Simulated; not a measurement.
# IrPt3: a trial structure relaxed, part 3 of 4

The task: take a trial cell of IrPt3 to zero force and stress.

DFT PBE, scalar-relativistic, plane waves, PAW.

### 5 Relaxation on the finer mesh

The end of the coarse run is made exact in the group found at a tolerance of 0.06 Å and reduced to its primitive cell.

Input file input.yaml:

```yaml
crystal:
  lattice:
    - [5.2276147215, 0.0, 0.0]
    - [-2.6138073607, 4.52724715, 0.0]
    - [0.0, 0.0, 2.6974420343]
  atoms:
    - { symbol: Ir, position: [0.0, 0.0, 0.0] }
    - { symbol: Pt, position: [0.0, 0.5, 0.5] }
    - { symbol: Pt, position: [0.5, 0.5, 0.5] }
    - { symbol: Pt, position: [0.5, 0.0, 0.5] }
basis:
  ecutwfc: 420
kpoints:
  mp_grid: { grid: [12, 12, 18] }
hamiltonian:
  xc: pbe
scf:
  occupations: { method: gaussian, width: 0.1 }
output:
  forces: true
  stress: true
  eigenvalues: true
relax:
  adjacent_minimum: "off"
  f_tol: 0.01
  max_steps: 80
  cell: { stress_tol: 0.05 }
```

Launch:

```sh
dft run input.yaml --threads 1 --pin off --max-ram 2560MiB --backend cpu --events-out ev --progress --plain --runs-dir out
```

Standard output:

```text
Warning: RAYON_NUM_THREADS=1 ignored (pool sized by the plan → 1); use --threads N
Engine: dft, aarch64-unknown-linux-gnu
Pseudopotentials: kind: paw
Pseudopotential: Ir, paw, valence charge 17, recommended cutoff 420 eV (normal), Ir.paw
Pseudopotential: Pt, paw, valence charge 18, recommended cutoff 420 eV (normal), Pt.paw
Functional definition: PBE
  parameter kappa = 0.804
  parameter beta = 0.06672455060314922
  exchange = pbe_x(kappa = kappa, mu = beta*pi^2/3)
  correlation = pbe_c(beta = beta)
Crystal: 4 atoms, lattice volume = 63.840 Å³
Basis set: ecut = 420 eV, 1263 PW (Γ), exchange–correlation on 72×72×40 points (8 copies of the dense FFT grid, shifted against one another)
Bands: 43, of which v1, the nominal top of the filled ones, is band 36 counted from 1 (35 counted from 0)
Symmetry: 24 space group operations
Space group: P6/mmm (ITA 191), of the structure as read, at distance tolerance 4.0e-5 Å
k-points: 190 of 2592
Non-local potential: Ir, projectors of the file, l = 0: 3, l = 1: 2, l = 2: 2, l = 3: 1
Non-local potential: Pt, projectors of the file, l = 0: 3, l = 1: 2, l = 2: 2, l = 3: 1
PAW form: soft (Blöchl's): semilocal exchange-correlation on the pseudo side does not see the compensation charge
PAW one-centre angular grid: Ir, 590 points (default); XC on 64 Gauss nodes
PAW one-centre angular grid: Pt, 590 points (default); XC on 64 Gauss nodes
Initial density: superposition of atomic densities (neutral atoms: chi_scale 0, normalization atom), corrected by the library's trained network
Initial wavefunctions: pseudopotential atomic-orbital guess
Functional: x = pbe(κ = 0.804, μ = 0.2195149727645171), c = pbe(β = 0.06672455060314922)
SCF iter   1: F=—  HF=-49503.309882 eV  |F-HF|=—  |Δ(HF+E_count)|=         —  Δρ=5.79e-3  dr2=5.02e-3  ethr=1.77e-3  ⟨swp⟩=5.6  Hψ=28040  notcnv=0  defer=18
preconditioner: auto → Kerker (q_TF=auto, 2.777 Å⁻¹)  [metal: Δε(μ)=0.005 eV  Ē_g=7.876 eV  σ=0.100 eV  W_gap=0.03  n_scr=32 (ndim 8)  ℏωp=29.0 eV  f_vac=0.000  D(μ)=4.59/eV (n_scr^D=44)]
SCF iter   2: F=—  HF=-49503.313449 eV  |F-HF|=—  |Δ(HF+E_count)|=   3.57e-3  Δρ=3.10e-3  dr2=1.67e-3  ethr=7.07e-6  ⟨swp⟩=1.9  Hψ=11734  notcnv=0  defer=18
SCF iter   3: F=—  HF=-49503.314029 eV  |F-HF|=—  |Δ(HF+E_count)|=   5.80e-4  Δρ=3.29e-4  dr2=1.27e-4  ethr=2.35e-6  ⟨swp⟩=2.3  Hψ=10877  notcnv=0  defer=18
SCF iter   4: F=—  HF=-49503.314020 eV  |F-HF|=—  |Δ(HF+E_count)|=   9.65e-6  Δρ=1.07e-4  dr2=1.12e-5  ethr=1.79e-7  ⟨swp⟩=1.1  Hψ=7897  notcnv=0  defer=18
SCF iter   5: F=—  HF=-49503.314017 eV  |F-HF|=—  |Δ(HF+E_count)|=   2.71e-6  Δρ=3.65e-5  dr2=7.54e-7  ethr=1.58e-8  ⟨swp⟩=2.2  Hψ=11205  notcnv=0  defer=18
SCF iter   6: F=-49503.314017 eV  HF=-49503.314017 eV  |F-HF|=3.57e-10  |Δ(HF+E_count)|=   1.20e-9  Δρ=9.48e-6  dr2=4.00e-8  ethr=1.41e-10  ⟨swp⟩=7.0  Hψ=30020  notcnv=0
SCF 1 converged in 6 iterations: F = -49503.314017 eV  dr2 = 4.00e-8
relax step   1: F+E_penalty+E_count = -49503.31401698 eV  Δ(F+E_penalty+E_count) = +0.000e0 eV  max|allowed force component| = 1.157e-28 eV/Å  Δτ_max = 0.0000 Å  P = -0.373 GPa  Ω = 63.840 Å³  (6 SCF iters, dr2 threshold 1.00e-7 eV, accepted)
Crystal: 4 atoms, lattice volume = 63.446 Å³
Basis set: ecut = 420 eV, 1251 PW (Γ), exchange–correlation on 72×72×40 points (8 copies of the dense FFT grid, shifted against one another)
Initial density: handed on by an earlier stage of this run
Initial wavefunctions: those handed on with the density
iter 1 solved again at ethr=1.70e-6 eV; its pass at ethr=3.10e-3 eV (dr2=1.20e-3 eV) is discarded
SCF iter   1: F=—  HF=-49503.314111 eV  |F-HF|=—  |Δ(HF+E_count)|=         —  Δρ=1.73e-3  dr2=1.04e-3  ethr=1.70e-6  ⟨swp⟩=2.0  Hψ=40351  notcnv=0
preconditioner: auto → Kerker (q_TF=auto, 2.780 Å⁻¹)  [metal: Δε(μ)=0.003 eV  Ē_g=7.908 eV  σ=0.100 eV  W_gap=0.01  n_scr=32 (ndim 8)  ℏωp=29.1 eV  f_vac=0.000  D(μ)=5.09/eV (n_scr^D=68)]
SCF iter   2: F=—  HF=-49503.314071 eV  |F-HF|=—  |Δ(HF+E_count)|=   3.93e-5  Δρ=9.19e-4  dr2=3.41e-4  ethr=1.47e-6  ⟨swp⟩=1.0  Hψ=8170  notcnv=0
SCF iter   3: F=—  HF=-49503.314051 eV  |F-HF|=—  |Δ(HF+E_count)|=   1.99e-5  Δρ=1.15e-4  dr2=9.93e-6  ethr=4.80e-7  ⟨swp⟩=1.0  Hψ=8170  notcnv=0
iter 4 did not close the SCF: its close was put off for the readings that it lacked (scf_convergence_deferred on its scf_iter line)
SCF iter   4: F=-49503.314050 eV  HF=-49503.314050 eV  |F-HF|=7.10e-8  |Δ(HF+E_count)|=   1.29e-6  Δρ=2.11e-5  dr2=2.10e-7  ethr=1.40e-8  ⟨swp⟩=2.5  Hψ=11220  notcnv=0
iter 5 did not close the SCF: its close was put off for the readings that it lacked (scf_convergence_deferred on its scf_iter line)
SCF iter   5: F=-49503.314050 eV  HF=-49503.314050 eV  |F-HF|=1.19e-9  |Δ(HF+E_count)|=   2.47e-8  Δρ=3.26e-6  dr2=3.00e-9  ethr=2.96e-10  ⟨swp⟩=2.3  Hψ=11720  notcnv=0
SCF iter   6: F=-49503.314050 eV  HF=-49503.314050 eV  |F-HF|=6.55e-11  |Δ(HF+E_count)|=   1.36e-9  Δρ=7.14e-7  dr2=2.10e-10  ethr=4.23e-12  ⟨swp⟩=1.0  Hψ=23370  notcnv=0
SCF 2 converged in 6 iterations: F = -49503.314050 eV  dr2 = 2.10e-10
relax step   2: F+E_penalty+E_count = -49503.31405020 eV  Δ(F+E_penalty+E_count) = -3.322e-5 eV  max|allowed force component| = 1.262e-28 eV/Å  Δτ_max = 0.0000 Å  P = +1.044 GPa  Ω = 63.446 Å³  energy of the carried Pulay correction = +1.465e-4 eV  (6 SCF iters, dr2 threshold 4.00e-7 eV, rejected (line search))
Crystal: 4 atoms, lattice volume = 63.761 Å³
iter 1 solved again at ethr=9.54e-7 eV; its pass at ethr=3.10e-3 eV (dr2=6.77e-4 eV) is discarded
SCF iter   1: F=—  HF=-49503.318431 eV  |F-HF|=—  |Δ(HF+E_count)|=         —  Δρ=9.62e-4  dr2=6.73e-4  ethr=9.54e-7  ⟨swp⟩=2.4  Hψ=39447  notcnv=0
preconditioner: auto → Kerker (q_TF=auto, 2.778 Å⁻¹)  [metal: Δε(μ)=0.010 eV  Ē_g=7.878 eV  σ=0.100 eV  W_gap=0.06  n_scr=32 (ndim 8)  ℏωp=29.0 eV  f_vac=0.000  D(μ)=4.85/eV (n_scr^D=68)]
SCF iter   2: F=—  HF=-49503.318398 eV  |F-HF|=—  |Δ(HF+E_count)|=   3.27e-5  Δρ=5.18e-4  dr2=2.19e-4  ethr=9.48e-7  ⟨swp⟩=1.0  Hψ=8170  notcnv=0
SCF iter   3: F=—  HF=-49503.318381 eV  |F-HF|=—  |Δ(HF+E_count)|=   1.70e-5  Δρ=6.98e-5  dr2=4.61e-6  ethr=3.09e-7  ⟨swp⟩=1.0  Hψ=8170  notcnv=0
SCF iter   4: F=—  HF=-49503.318383 eV  |F-HF|=—  |Δ(HF+E_count)|=   1.66e-6  Δρ=1.31e-5  dr2=1.03e-7  ethr=6.50e-9  ⟨swp⟩=2.4  Hψ=11338  notcnv=0
SCF iter   5: F=—  HF=-49503.318383 eV  |F-HF|=—  |Δ(HF+E_count)|=   3.53e-9  Δρ=2.16e-6  dr2=1.80e-9  ethr=1.45e-10  ⟨swp⟩=2.2  Hψ=11694  notcnv=0
SCF iter   6: F=—  HF=-49503.318383 eV  |F-HF|=—  |Δ(HF+E_count)|=  3.42e-10  Δρ=4.70e-7  dr2=1.08e-10  ethr=2.54e-12  ⟨swp⟩=2.5  Hψ=13634  notcnv=0
SCF iter   7: F=-49503.318383 eV  HF=-49503.318383 eV  |F-HF|=1.46e-11  |Δ(HF+E_count)|=  1.46e-11  Δρ=1.02e-7  dr2=9.78e-12  ethr=1.00e-12  ⟨swp⟩=4.0  Hψ=25894  notcnv=0
SCF 3 converged in 7 iterations: F = -49503.318383 eV  dr2 = 9.78e-12
relax step   3: F+E_penalty+E_count = -49503.31838251 eV  Δ(F+E_penalty+E_count) = -4.366e-3 eV  max|allowed force component| = 1.010e-28 eV/Å  Δτ_max = 0.0000 Å  P = -0.174 GPa  Ω = 63.761 Å³  energy of the carried Pulay correction = +1.689e-5 eV  (7 SCF iters, accepted)
Crystal: 4 atoms, lattice volume = 63.692 Å³
iter 1 solved again at ethr=6.26e-8 eV; its pass at ethr=3.10e-3 eV (dr2=4.45e-5 eV) is discarded
SCF iter   1: F=—  HF=-49503.318436 eV  |F-HF|=—  |Δ(HF+E_count)|=         —  Δρ=1.66e-4  dr2=4.59e-5  ethr=6.26e-8  ⟨swp⟩=2.8  Hψ=32289  notcnv=0
preconditioner: auto → Kerker (q_TF=auto, 2.778 Å⁻¹)  [metal: Δε(μ)=0.011 eV  Ē_g=7.887 eV  σ=0.100 eV  W_gap=0.06  n_scr=32 (ndim 8)  ℏωp=29.1 eV  f_vac=0.000  D(μ)=4.87/eV (n_scr^D=68)]
SCF iter   2: F=—  HF=-49503.318433 eV  |F-HF|=—  |Δ(HF+E_count)|=   2.91e-6  Δρ=8.87e-5  dr2=1.44e-5  ethr=6.26e-8  ⟨swp⟩=1.0  Hψ=8170  notcnv=0
SCF iter   3: F=—  HF=-49503.318432 eV  |F-HF|=—  |Δ(HF+E_count)|=   1.23e-6  Δρ=1.32e-5  dr2=2.29e-7  ethr=2.02e-8  ⟨swp⟩=1.0  Hψ=8170  notcnv=0
iter 4 did not close the SCF: its close was put off for the readings that it lacked (scf_convergence_deferred on its scf_iter line)
SCF iter   4: F=-49503.318432 eV  HF=-49503.318432 eV  |F-HF|=4.21e-9  |Δ(HF+E_count)|=   4.61e-8  Δρ=2.73e-6  dr2=6.82e-9  ethr=3.23e-10  ⟨swp⟩=1.7  Hψ=10129  notcnv=0
iter 5 did not close the SCF: its close was put off for the readings that it lacked (scf_convergence_deferred on its scf_iter line)
SCF iter   5: F=-49503.318432 eV  HF=-49503.318432 eV  |F-HF|=1.02e-10  |Δ(HF+E_count)|=   1.27e-9  Δρ=5.60e-7  dr2=2.20e-10  ethr=9.61e-12  ⟨swp⟩=2.1  Hψ=11299  notcnv=0
SCF iter   6: F=-49503.318432 eV  HF=-49503.318432 eV  |F-HF|=7.28e-12  |Δ(HF+E_count)|=  2.91e-11  Δρ=1.80e-7  dr2=2.65e-11  ethr=1.00e-12  ⟨swp⟩=1.0  Hψ=17114  notcnv=0
SCF 4 converged in 6 iterations: F = -49503.318432 eV  dr2 = 2.65e-11
relax step   4: F+E_penalty+E_count = -49503.31843175 eV  Δ(F+E_penalty+E_count) = -4.924e-5 eV  max|allowed force component| = 7.047e-29 eV/Å  Δτ_max = 0.0000 Å  P = +0.095 GPa  Ω = 63.692 Å³  energy of the carried Pulay correction = +4.905e-5 eV  (6 SCF iters, dr2 threshold 8.55e-8 eV, accepted)
Crystal: 4 atoms, lattice volume = 63.717 Å³
iter 1 solved again at ethr=8.01e-9 eV; its pass at ethr=3.10e-3 eV (dr2=5.68e-6 eV) is discarded
SCF iter   1: F=—  HF=-49503.318428 eV  |F-HF|=—  |Δ(HF+E_count)|=         —  Δρ=5.97e-5  dr2=5.88e-6  ethr=8.01e-9  ⟨swp⟩=2.8  Hψ=32273  notcnv=0
preconditioner: auto → Kerker (q_TF=auto, 2.778 Å⁻¹)  [metal: Δε(μ)=0.011 eV  Ē_g=7.883 eV  σ=0.100 eV  W_gap=0.06  n_scr=32 (ndim 8)  ℏωp=29.1 eV  f_vac=0.000  D(μ)=4.87/eV (n_scr^D=68)]
SCF iter   2: F=—  HF=-49503.318428 eV  |F-HF|=—  |Δ(HF+E_count)|=   6.92e-7  Δρ=3.19e-5  dr2=1.84e-6  ethr=8.01e-9  ⟨swp⟩=1.0  Hψ=8170  notcnv=0
SCF iter   3: F=—  HF=-49503.318428 eV  |F-HF|=—  |Δ(HF+E_count)|=   1.57e-7  Δρ=4.69e-6  dr2=2.90e-8  ethr=2.59e-9  ⟨swp⟩=1.0  Hψ=8170  notcnv=0
iter 4 did not close the SCF: its close was put off for the readings that it lacked (scf_convergence_deferred on its scf_iter line)
SCF iter   4: F=-49503.318428 eV  HF=-49503.318428 eV  |F-HF|=5.53e-10  |Δ(HF+E_count)|=   5.81e-9  Δρ=9.80e-7  dr2=8.90e-10  ethr=4.09e-11  ⟨swp⟩=1.8  Hψ=10692  notcnv=0
iter 5 did not close the SCF: its close was put off for the readings that it lacked (scf_convergence_deferred on its scf_iter line)
SCF iter   5: F=-49503.318428 eV  HF=-49503.318428 eV  |F-HF|=2.18e-11  |Δ(HF+E_count)|=  1.38e-10  Δρ=1.98e-7  dr2=2.68e-11  ethr=1.25e-12  ⟨swp⟩=2.2  Hψ=11272  notcnv=0
SCF iter   6: F=-49503.318428 eV  HF=-49503.318428 eV  |F-HF|=7.28e-12  |Δ(HF+E_count)|=  1.46e-11  Δρ=6.61e-8  dr2=3.50e-12  ethr=1.00e-12  ⟨swp⟩=1.0  Hψ=17100  notcnv=0
SCF 5 converged in 6 iterations: F = -49503.318428 eV  dr2 = 3.50e-12
relax step   5: F+E_penalty+E_count = -49503.31842754 eV  Δ(F+E_penalty+E_count) = +4.209e-6 eV  max|allowed force component| = 1.567e-28 eV/Å  Δτ_max = 0.0000 Å  P = -0.000 GPa  Ω = 63.717 Å³  energy of the carried Pulay correction = +3.763e-5 eV  (6 SCF iters, dr2 threshold 2.43e-8 eV, accepted)
Basis set: ecut = 420 eV, 1251 PW (Γ), exchange–correlation on 72×72×36 points (8 copies of the dense FFT grid, shifted against one another)
Initial wavefunctions: pseudopotential atomic-orbital guess (no wavefunctions were taken with the density)
iter 1 solved again at ethr=5.05e-8 eV; its pass at ethr=3.10e-3 eV (dr2=3.59e-5 eV) is discarded
SCF iter   1: F=—  HF=-49503.318411 eV  |F-HF|=—  |Δ(HF+E_count)|=         —  Δρ=3.73e-5  dr2=4.16e-8  ethr=5.05e-8  ⟨swp⟩=3.0  Hψ=46825  notcnv=0
SCF iter   2: F=—  HF=-49503.318383 eV  |F-HF|=—  |Δ(HF+E_count)|=   2.85e-5  Δρ=1.89e-5  dr2=9.73e-9  ethr=5.86e-11  ⟨swp⟩=2.1  Hψ=14116  notcnv=0
SCF iter   3: F=—  HF=-49503.318383 eV  |F-HF|=—  |Δ(HF+E_count)|=   4.98e-7  Δρ=1.62e-6  dr2=2.84e-10  ethr=1.37e-11  ⟨swp⟩=2.5  Hψ=14011  notcnv=0
iter 4 did not close the SCF: its close was put off for the readings that it lacked (scf_convergence_deferred on its scf_iter line)
SCF iter   4: F=-49503.318383 eV  HF=-49503.318383 eV  |F-HF|=2.18e-11  |Δ(HF+E_count)|=   2.72e-9  Δρ=2.48e-7  dr2=1.41e-11  ethr=1.00e-12  ⟨swp⟩=1.0  Hψ=8170  notcnv=0
iter 5 did not close the SCF: its close was put off for the readings that it lacked (scf_convergence_deferred on its scf_iter line)
SCF iter   5: F=-49503.318383 eV  HF=-49503.318383 eV  |F-HF|=2.18e-11  |Δ(HF+E_count)|=  2.91e-11  Δρ=3.54e-8  dr2=3.60e-13  ethr=1.00e-12  ⟨swp⟩=1.0  Hψ=8170  notcnv=0
iter 6 did not close the SCF: its close was put off for the readings that it lacked (scf_convergence_deferred on its scf_iter line)
SCF iter   6: F=-49503.318383 eV  HF=-49503.318383 eV  |F-HF|=2.18e-11  |Δ(HF+E_count)|=  7.28e-12  Δρ=7.38e-9  dr2=3.53e-14  ethr=1.00e-12  ⟨swp⟩=1.0  Hψ=8170  notcnv=0
iter 7 did not close the SCF: its close was put off for the readings that it lacked (scf_convergence_deferred on its scf_iter line)
SCF iter   7: F=-49503.318383 eV  HF=-49503.318383 eV  |F-HF|=1.46e-11  |Δ(HF+E_count)|=  7.28e-12  Δρ=2.42e-9  dr2=4.94e-15  ethr=1.00e-12  ⟨swp⟩=1.0  Hψ=8170  notcnv=0
SCF iter   8: F=-49503.318383 eV  HF=-49503.318383 eV  |F-HF|=0.00e0  |Δ(HF+E_count)|=    0.00e0  Δρ=3.84e-10  dr2=8.53e-17  ethr=1.00e-12  ⟨swp⟩=1.0  Hψ=17100  notcnv=0
SCF 6 converged in 8 iterations: F = -49503.318383 eV  dr2 = 8.53e-17
relax step   6: F+E_penalty+E_count = -49503.31838321 eV  Δ(F+E_penalty+E_count) = +4.433e-5 eV  max|allowed force component| = 7.126e-29 eV/Å  Δτ_max = 0.0000 Å  P = +0.000 GPa  Ω = 63.717 Å³  stress off target by 4.41e-3 GPa  SCF on the basis re-selected at this cell (its energy is not comparable with the rows above)  (8 SCF iters)
basis re-selected at this cell: Δ(F+E_penalty+E_count) = +4.433e-5 eV, ΔP = +0.000 GPa vs the last step (what re-selecting the basis moved, of the pressure what is left beyond the Pulay correction that the steps carried, after the strain that the cell walked since its last selection, with what the two solves' SCF thresholds leave and, on support functions, any second-order correction that the steps lacked; it is no measure of the basis error at this ecutwfc). The dense FFT grid was sized anew with the basis: this SCF ran on 36×36×18 points, the steps before it on 36×36×20, so part of this shift can come from that change (see relax.cell in the input reference). This SCF's stress stands 4.41e-3 GPa from its target on what of the cell is left free (relax.cell.stress_tol is 5.00e-2 GPa) and its largest allowed force component is 7.13e-29 eV/Å (relax.f_tol is 1.00e-2 eV/Å): within both
SCF converged after 8 iterations
Free energy (F): -49503.318383 eV
Harris-Foulkes:  -49503.318383 eV  (|F-HF|=0.00e0)
Internal energy: -49503.294046 eV  (E = F + TS)
E sigma→0 (E₀):  -49503.306214 eV
Entropy (-TS):   -0.024338 eV (-6.084 meV/atom)
Fermi energy:    21.809149 eV
--- Per-component energies (eV) ---
  E_band       = -598.175996
  E_kinetic    = 2534.530392
  E_local      = -5902.039718  (includes V_loc(G=0)·N_el)
  E_nonlocal   = 672.167874
  E_hartree    = 2201.112704
  E_xc         = -1052.066419
  E_vxc        = -1206.872792  (∫ρ·V_xc dr)
  E_paw        = -37585.660566  (= ΣΔE_a)
  E_vpaw       = -1098.187810  (= ΣTr[D̂ρ^β])
  E_aug_tail   = 0.000650  (compensation charges beyond the density's cutoff)
  E_ewald      = -10371.338962
  E_smearing   = -0.024338  (= −TS)
  E_closure    = 0.000000  (closes the sum)
  Σ components = -49503.318383   (vs F -49503.318383, Δ=0.00e0)
--- Forces (eV/Å), atoms counted from 1 ---
  atom   1  Ir     0.00000000     0.00000000     0.00000000
  atom   2  Pt    -0.00000000    -0.00000000     0.00000000
  atom   3  Pt     0.00000000    -0.00000000     0.00000000
  atom   4  Pt     0.00000000     0.00000000     0.00000000
  max |Σ_I F_I| component: 1.19e-28 eV/Å
--- Stress (GPa, compression-positive) ---
       -0.001713      -0.000000       0.000000
        0.000000      -0.001713       0.000000
        0.000000       0.000000       0.004414
  P = ⅓ Tr σ = 0.0003 GPa (0.003 kbar)
--- Band table (eV; the first three rows and the last of 190) ---
  k-point 0: bands = ["-76.5495", "-76.5118", "-76.5118", "-70.3939", "-31.1748", "-30.9632", "-30.9632", "-30.6625", "-30.5694", "-30.5694", "-30.5020", "-30.4437", "-30.4437", "-27.2104", "-27.2104", "-27.0750", "12.1507", "14.5743", "15.1911", "15.1911", "15.5890", "16.8157", "16.8157", "18.0427", "19.0330", "19.0330", "19.0710", "19.2210", "19.2210", "21.4077", "21.6934", "21.6934", "21.6938", "21.6938", "21.9048", "22.3588", "22.3588", "22.4418", "22.4418", "22.9655", "27.2657", "28.3202", "28.3202"]
  k-point 1: bands = ["-76.5490", "-76.5112", "-76.5112", "-70.3931", "-31.1736", "-30.9620", "-30.9620", "-30.6616", "-30.5685", "-30.5685", "-30.5132", "-30.4544", "-30.4544", "-27.2092", "-27.2092", "-27.0894", "12.2345", "14.6254", "15.2440", "15.2440", "15.6707", "16.9093", "16.9093", "18.1345", "18.8144", "19.0580", "19.0580", "19.1081", "19.1081", "21.0338", "21.0338", "21.3297", "21.7925", "21.7925", "22.1911", "22.3361", "22.3361", "22.9694", "23.0270", "23.0270", "27.2153", "28.3227", "28.3227"]
  k-point 2: bands = ["-76.5474", "-76.5097", "-76.5097", "-70.3909", "-31.1701", "-30.9585", "-30.9585", "-30.6589", "-30.5660", "-30.5660", "-30.5453", "-30.4851", "-30.4851", "-27.2057", "-27.2057", "-27.1309", "12.4777", "14.7634", "15.3893", "15.3893", "15.9200", "17.1912", "17.1912", "18.2452", "18.4116", "18.7945", "18.7945", "19.1362", "19.1362", "20.3138", "20.3138", "21.1124", "21.6271", "21.6271", "22.2688", "22.2688", "22.8477", "22.9808", "23.9924", "23.9924", "27.0710", "28.3307", "28.3307"]
  k-point 189: bands = ["-76.5127", "-76.5127", "-76.4940", "-70.3678", "-30.9117", "-30.9117", "-30.8519", "-30.8294", "-30.8294", "-30.7917", "-30.7080", "-30.7080", "-30.6167", "-27.5384", "-27.1683", "-27.1683", "15.6431", "15.8413", "15.8413", "16.3106", "16.3106", "17.5427", "17.5427", "17.5761", "17.6001", "17.6001", "19.2691", "19.4817", "20.1929", "20.1929", "21.0761", "21.0761", "21.7040", "21.7040", "22.0538", "22.5639", "24.3705", "24.9777", "24.9777", "26.4385", "26.4385", "27.3645", "31.1796"]
--- Relaxed structure (5 steps of the walk, 4 accepted, 1 SCFs on fresh bases) ---
  F+E_penalty+E_count = -49503.31838321 eV   max|allowed force component| = 7.126e-29 eV/Å   (the final SCF, on the basis selected at the relaxed cell)
  cell:  # Å, volume = 63.7166 Å³
    - [5.239797484398568, -2.8934734233046098e-11, 0.0]
    - [-2.6198987421742257, 4.537797732189422, 0.0]
    - [0.0, 0.0, 2.6797408303821952]
  atoms:
    - { symbol: Ir, position: [8.92254275148233e-36, 5.689325098179176e-47, 0.0] }
    - { symbol: Pt, position: [-2.7755575615628914e-17, 0.49999999999999994, 0.49999999999999994] }
    - { symbol: Pt, position: [0.49999999999999994, 0.49999999999999994, 0.49999999999999994] }
    - { symbol: Pt, position: [0.49999999999999994, 0.0, 0.49999999999999994] }
```

Wall time 2.5 min (1 thread of Arm Neoverse V1, shared host); peak memory 0.61 GiB.

Step by step:

| step | energy from step 1 (eV/cell) | largest force component (eV/Å) | pressure (GPa) | volume (Å³) |
| --- | --- | --- | --- | --- |
| 1 | 0.0000 | 0.0000 | -0.37 | 63.84 |
| 2 | 0.0000 | 0.0000 | 1.04 | 63.45 |
| 3 | -0.0044 | 0.0000 | -0.17 | 63.76 |
| 4 | -0.0044 | 0.0000 | 0.10 | 63.69 |
| 5 | -0.0044 | 0.0000 | 0.00 | 63.72 |
| 6 | -0.0044 | 0.0000 | 0.00 | 63.72 |

Step 1 is the start. Step 6 repeats the geometry before it on a plane-wave basis chosen anew for that cell, so its energy need not be comparable with the rows above. Step 2 was tried and not accepted.

|  | before | after | change |
| --- | --- | --- | --- |
| a (Å) | 5.228 | 5.240 | +0.2 % |
| b (Å) | 5.228 | 5.240 | +0.2 % |
| c (Å) | 2.697 | 2.680 | -0.7 % |
| volume (Å³/atom) | 15.96 | 15.93 | -0.2 % |
| shortest distance (Å) | 2.614 | 2.620 | +0.2 % |
| space group (0.01 Å) | P6/mmm | P6/mmm | same |

Forces and stress were held to the start's 24 operations: a distortion of lower symmetry was not tested.

[end of part 3 of 4]
